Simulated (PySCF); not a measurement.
# C2H6Cl2Si: core binding energies at several levels of theory, part 3 of 3

PySCF 2.14.0. Atoms count from 0. The steps go on from the part before.

### 10 X-ray photoelectron lines: SCAN, non-relativistic

The job: settings as JSON, then the geometry in Å.

```
{"job": {"kind": "xps", "x2c": false}, "charge": 0, "multiplicity": 1}
Cl    -1.718762    -1.781598     0.010976
C     -1.571596    -0.022263     0.332025
Si     0.016969     0.632735    -0.467998
C      1.481751    -0.365621     0.183544
Cl     2.991732     0.237852    -0.566113
H     -1.569611     0.119511     1.423132
H     -2.469669     0.470300    -0.068547
H      0.185460     2.071649    -0.104461
H     -0.071865     0.482564    -1.947100
H      1.584743    -0.277160     1.275203
H      1.372682    -1.431383    -0.062238
```

Method: delta-SCF UKS SCAN, pcX-2 on the ionised atom, pcseg-1 elsewhere, non-relativistic.

The program printed:

```text
ground state, core basis on atom 0 (Cl), 154 functions
  cycle   1  E = -1289.71877589  |g| = 5.37e-01
  cycle   2  E = -1289.72188878  |g| = 2.72e-01
  cycle   3  E = -1289.73558424  |g| = 1.69e-01
  cycle   4  E = -1289.74242460  |g| = 4.97e-02
  cycle   5  E = -1289.74309921  |g| = 8.36e-03
  cycle   6  E = -1289.74311303  |g| = 2.12e-03
  cycle   7  E = -1289.74311482  |g| = 7.76e-04
  cycle   8  E = -1289.74311746  |g| = 4.57e-04
  E(ground) = -1289.76983786 Eh
hole in Cl 1s of atom 0
  cycle   1  E = -1184.91898386  |g| = 5.42e+00
  cycle   2  E = -1183.86962914  |g| = 2.44e+00
  cycle   3  E = -1177.58754741  |g| = 2.92e+00
  cycle   4  E = -1185.97230319  |g| = 5.43e-01
  cycle   5  E = -1185.99306336  |g| = 5.39e-01
  cycle   6  E = -1186.14373168  |g| = 6.35e-02
  cycle   7  E = -1186.14578968  |g| = 3.51e-02
  cycle   8  E = -1186.14644438  |g| = 1.30e-02
  cycle   9  E = -1186.14652024  |g| = 4.42e-03
  cycle  10  E = -1186.14653023  |g| = 9.34e-04
  cycle  11  E = -1186.14653067  |g| = 2.60e-04
  E(ion) = -1186.18191671 Eh   <S^2> = 0.7527   hole on atom = 1.000   binding energy = 2818.771 eV
hole in Cl 2p of atom 0
  cycle   1  E = -1281.67466350  |g| = 1.69e+00
  cycle   2  E = -1280.14094322  |g| = 1.69e+00
  cycle   3  E = -1281.21633362  |g| = 1.13e+00
  cycle   4  E = -1282.07671266  |g| = 2.84e-01
  cycle   5  E = -1282.11422326  |g| = 1.85e-01
  cycle   6  E = -1282.13205807  |g| = 5.40e-02
  cycle   7  E = -1282.13328046  |g| = 3.36e-02
  cycle   8  E = -1282.13389601  |g| = 6.79e-03
  cycle   9  E = -1282.13391749  |g| = 1.11e-03
  cycle  10  E = -1282.13392121  |g| = 4.08e-04
  E(ion) = -1282.16958791 Eh   <S^2> = 0.7515   hole on atom = 1.001   binding energy = 206.813 eV
  2p3/2 = 206.206 eV   2p1/2 = 207.833 eV
ground state, core basis on atom 1 (C), 143 functions
  cycle   1  E = -1289.72289722  |g| = 4.15e-02
  cycle   2  E = -1289.72286933  |g| = 2.16e-02
  cycle   3  E = -1289.72294860  |g| = 1.52e-02
  cycle   4  E = -1289.72301137  |g| = 4.51e-03
  cycle   5  E = -1289.72301878  |g| = 3.54e-04
  E(ground) = -1289.76377301 Eh
hole in C 1s of atom 1
  cycle   1  E = -1278.41877509  |g| = 1.51e+00
  cycle   2  E = -1275.17133630  |g| = 2.54e+00
  cycle   3  E = -1278.33295604  |g| = 9.59e-01
  cycle   4  E = -1278.94720109  |g| = 3.16e-01
  cycle   5  E = -1278.97330580  |g| = 2.15e-01
  cycle   6  E = -1278.99641746  |g| = 4.36e-02
  cycle   7  E = -1278.99733312  |g| = 1.58e-02
  cycle   8  E = -1278.99747080  |g| = 5.86e-03
  cycle   9  E = -1278.99749931  |g| = 1.90e-03
  cycle  10  E = -1278.99750385  |g| = 8.66e-04
  cycle  11  E = -1278.99750500  |g| = 4.69e-04
  E(ion) = -1279.03372330 Eh   <S^2> = 0.7781   hole on atom = 1.000   binding energy = 291.980 eV
ground state, core basis on atom 2 (Si), 154 functions
  cycle   1  E = -1289.75792721  |g| = 2.60e-02
  cycle   2  E = -1289.75789065  |g| = 2.02e-02
  cycle   3  E = -1289.75797130  |g| = 1.04e-02
  cycle   4  E = -1289.75800336  |g| = 2.67e-03
  cycle   5  E = -1289.75800288  |g| = 2.78e-04
  E(ground) = -1289.75905254 Eh
hole in Si 1s of atom 2
  cycle   1  E = -1220.98385789  |g| = 4.32e+00
  cycle   2  E = -1220.94233358  |g| = 2.19e+00
  cycle   3  E = -1221.61268619  |g| = 8.10e-01
  cycle   4  E = -1221.98982866  |g| = 2.89e-01
  cycle   5  E = -1222.02968023  |g| = 1.39e-01
  cycle   6  E = -1222.03968409  |g| = 3.42e-02
  cycle   7  E = -1222.04028098  |g| = 8.18e-03
  cycle   8  E = -1222.04031926  |g| = 2.40e-03
  cycle   9  E = -1222.04032100  |g| = 8.18e-04
  cycle  10  E = -1222.04032113  |g| = 3.12e-04
  E(ion) = -1222.04651305 Eh   <S^2> = 0.7524   hole on atom = 1.000   binding energy = 1842.552 eV
hole in Si 2p of atom 2
  cycle   1  E = -1285.47340754  |g| = 1.23e+00
  cycle   2  E = -1285.26704998  |g| = 1.15e+00
  cycle   3  E = -1285.74718118  |g| = 2.84e-01
  cycle   4  E = -1285.79469428  |g| = 1.03e-01
  cycle   5  E = -1285.79904462  |g| = 5.83e-02
  cycle   6  E = -1285.80093518  |g| = 8.18e-03
  cycle   7  E = -1285.80096929  |g| = 2.83e-03
  cycle   8  E = -1285.80097354  |g| = 5.87e-04
  cycle   9  E = -1285.80097414  |g| = 2.66e-04
  E(ion) = -1285.81177666 Eh   <S^2> = 0.7524   hole on atom = 1.002   binding energy = 107.411 eV
  2p3/2 = 107.197 eV   2p1/2 = 107.813 eV
```

Run time: 25 s. Hardware: 1 thread of Arm Neoverse V1, shared host; peak memory 0.57 GiB.

Binding energies by hole, beside the orbital energy of the ground state; the difference holds orbital relaxation and, for a density functional, its self-interaction error:

```csv
hole,stands for,environment,ΔSCF (eV; 2p as the shell's mean),−ε (eV),⟨S²⟩
Cl1s on Cl0,"Cl0, Cl4",chlorine bonded to C,2818.77,2753.8,0.753
Cl2p on Cl0,"Cl0, Cl4",chlorine bonded to C,206.75,193.5,0.752
C1s on C1,"C1, C3",sp3 CH2 bonded to Cl and Si,291.98,275.3,0.778
Si1s on Si2,Si2,"silicon bonded to 2 C, 2 H",1842.55,1789.6,0.752
Si2p on Si2,Si2,"silicon bonded to 2 C, 2 H",107.40,96.7,0.752
```

Each hole run stands for the others of its class of like atoms.

With the spin-orbit splitting: Cl0 2p3/2 206.21, 2p1/2 207.83 eV; Si2 2p3/2 107.20, 2p1/2 107.81 eV. The table gives each 2p level as the mean over the whole 2p shell (two parts 2p3/2, one part 2p1/2), which differs a little from the single hole in the log.

### 11 Outcome

The summary covers parts 1 to 3.

```
                                           quantity                 value
                                        point group                    C1
               rotational constants (main isotopes)  5.72, 0.94, 0.84 GHz
                  Cl1s binding energies, SCAN/pcX-2        Cl0 2828.81 eV
                  Cl2p binding energies, SCAN/pcX-2         Cl0 206.76 eV
                   C1s binding energies, SCAN/pcX-2          C1 292.08 eV
                  Si1s binding energies, SCAN/pcX-2        Si2 1846.90 eV
                  Si2p binding energies, SCAN/pcX-2         Si2 107.35 eV
                 Cl1s binding energies, B3LYP/pcX-2        Cl0 2826.43 eV
                 Cl2p binding energies, B3LYP/pcX-2         Cl0 206.33 eV
                  C1s binding energies, B3LYP/pcX-2          C1 292.00 eV
                 Si1s binding energies, B3LYP/pcX-2        Si2 1845.52 eV
                 Si2p binding energies, B3LYP/pcX-2         Si2 107.29 eV
                  Cl1s binding energies, PBE0/pcX-2        Cl0 2825.83 eV
                  Cl2p binding energies, PBE0/pcX-2         Cl0 206.16 eV
                   C1s binding energies, PBE0/pcX-2          C1 291.55 eV
                  Si1s binding energies, PBE0/pcX-2        Si2 1844.68 eV
                  Si2p binding energies, PBE0/pcX-2         Si2 106.96 eV
                   Cl1s binding energies, PBE/pcX-2        Cl0 2824.35 eV
                   Cl2p binding energies, PBE/pcX-2         Cl0 205.71 eV
                    C1s binding energies, PBE/pcX-2          C1 291.09 eV
                   Si1s binding energies, PBE/pcX-2        Si2 1843.49 eV
                   Si2p binding energies, PBE/pcX-2         Si2 106.59 eV
                    Cl1s binding energies, HF/pcX-2        Cl0 2829.76 eV
                    Cl2p binding energies, HF/pcX-2         Cl0 206.15 eV
                     C1s binding energies, HF/pcX-2          C1 291.91 eV
                    Si1s binding energies, HF/pcX-2        Si2 1847.82 eV
                    Si2p binding energies, HF/pcX-2         Si2 106.84 eV
                  Cl1s binding energies, SCAN/pcX-1        Cl0 2828.83 eV
                  Cl2p binding energies, SCAN/pcX-1         Cl0 206.87 eV
                   C1s binding energies, SCAN/pcX-1          C1 292.07 eV
                  Si1s binding energies, SCAN/pcX-1        Si2 1846.97 eV
                  Si2p binding energies, SCAN/pcX-1         Si2 107.52 eV
              Cl1s binding energies, SCAN/def2-TZVP        Cl0 2832.99 eV
              Cl2p binding energies, SCAN/def2-TZVP         Cl0 207.32 eV
               C1s binding energies, SCAN/def2-TZVP          C1 292.49 eV
              Si1s binding energies, SCAN/def2-TZVP        Si2 1850.72 eV
              Si2p binding energies, SCAN/def2-TZVP         Si2 107.58 eV
Cl1s binding energies, SCAN/pcX-2, non-relativistic        Cl0 2818.77 eV
Cl2p binding energies, SCAN/pcX-2, non-relativistic         Cl0 206.75 eV
 C1s binding energies, SCAN/pcX-2, non-relativistic          C1 291.98 eV
Si1s binding energies, SCAN/pcX-2, non-relativistic        Si2 1842.55 eV
Si2p binding energies, SCAN/pcX-2, non-relativistic         Si2 107.40 eV
```

In words: Single values in the summary come from the first sound run of each kind (SCAN/pcX-2), which need not be the best level. The start of the PBE0/def2-SVP relaxation was shaken at random by about 0.01 Å, so part of the energy gained, and of the first lengths quoted, undoes that. The optimisation took 9 steps and gained 0.114 eV; among the close pairs (by a distance rule), Si2–C3 changed most, from 1.956 to 1.889 Å.
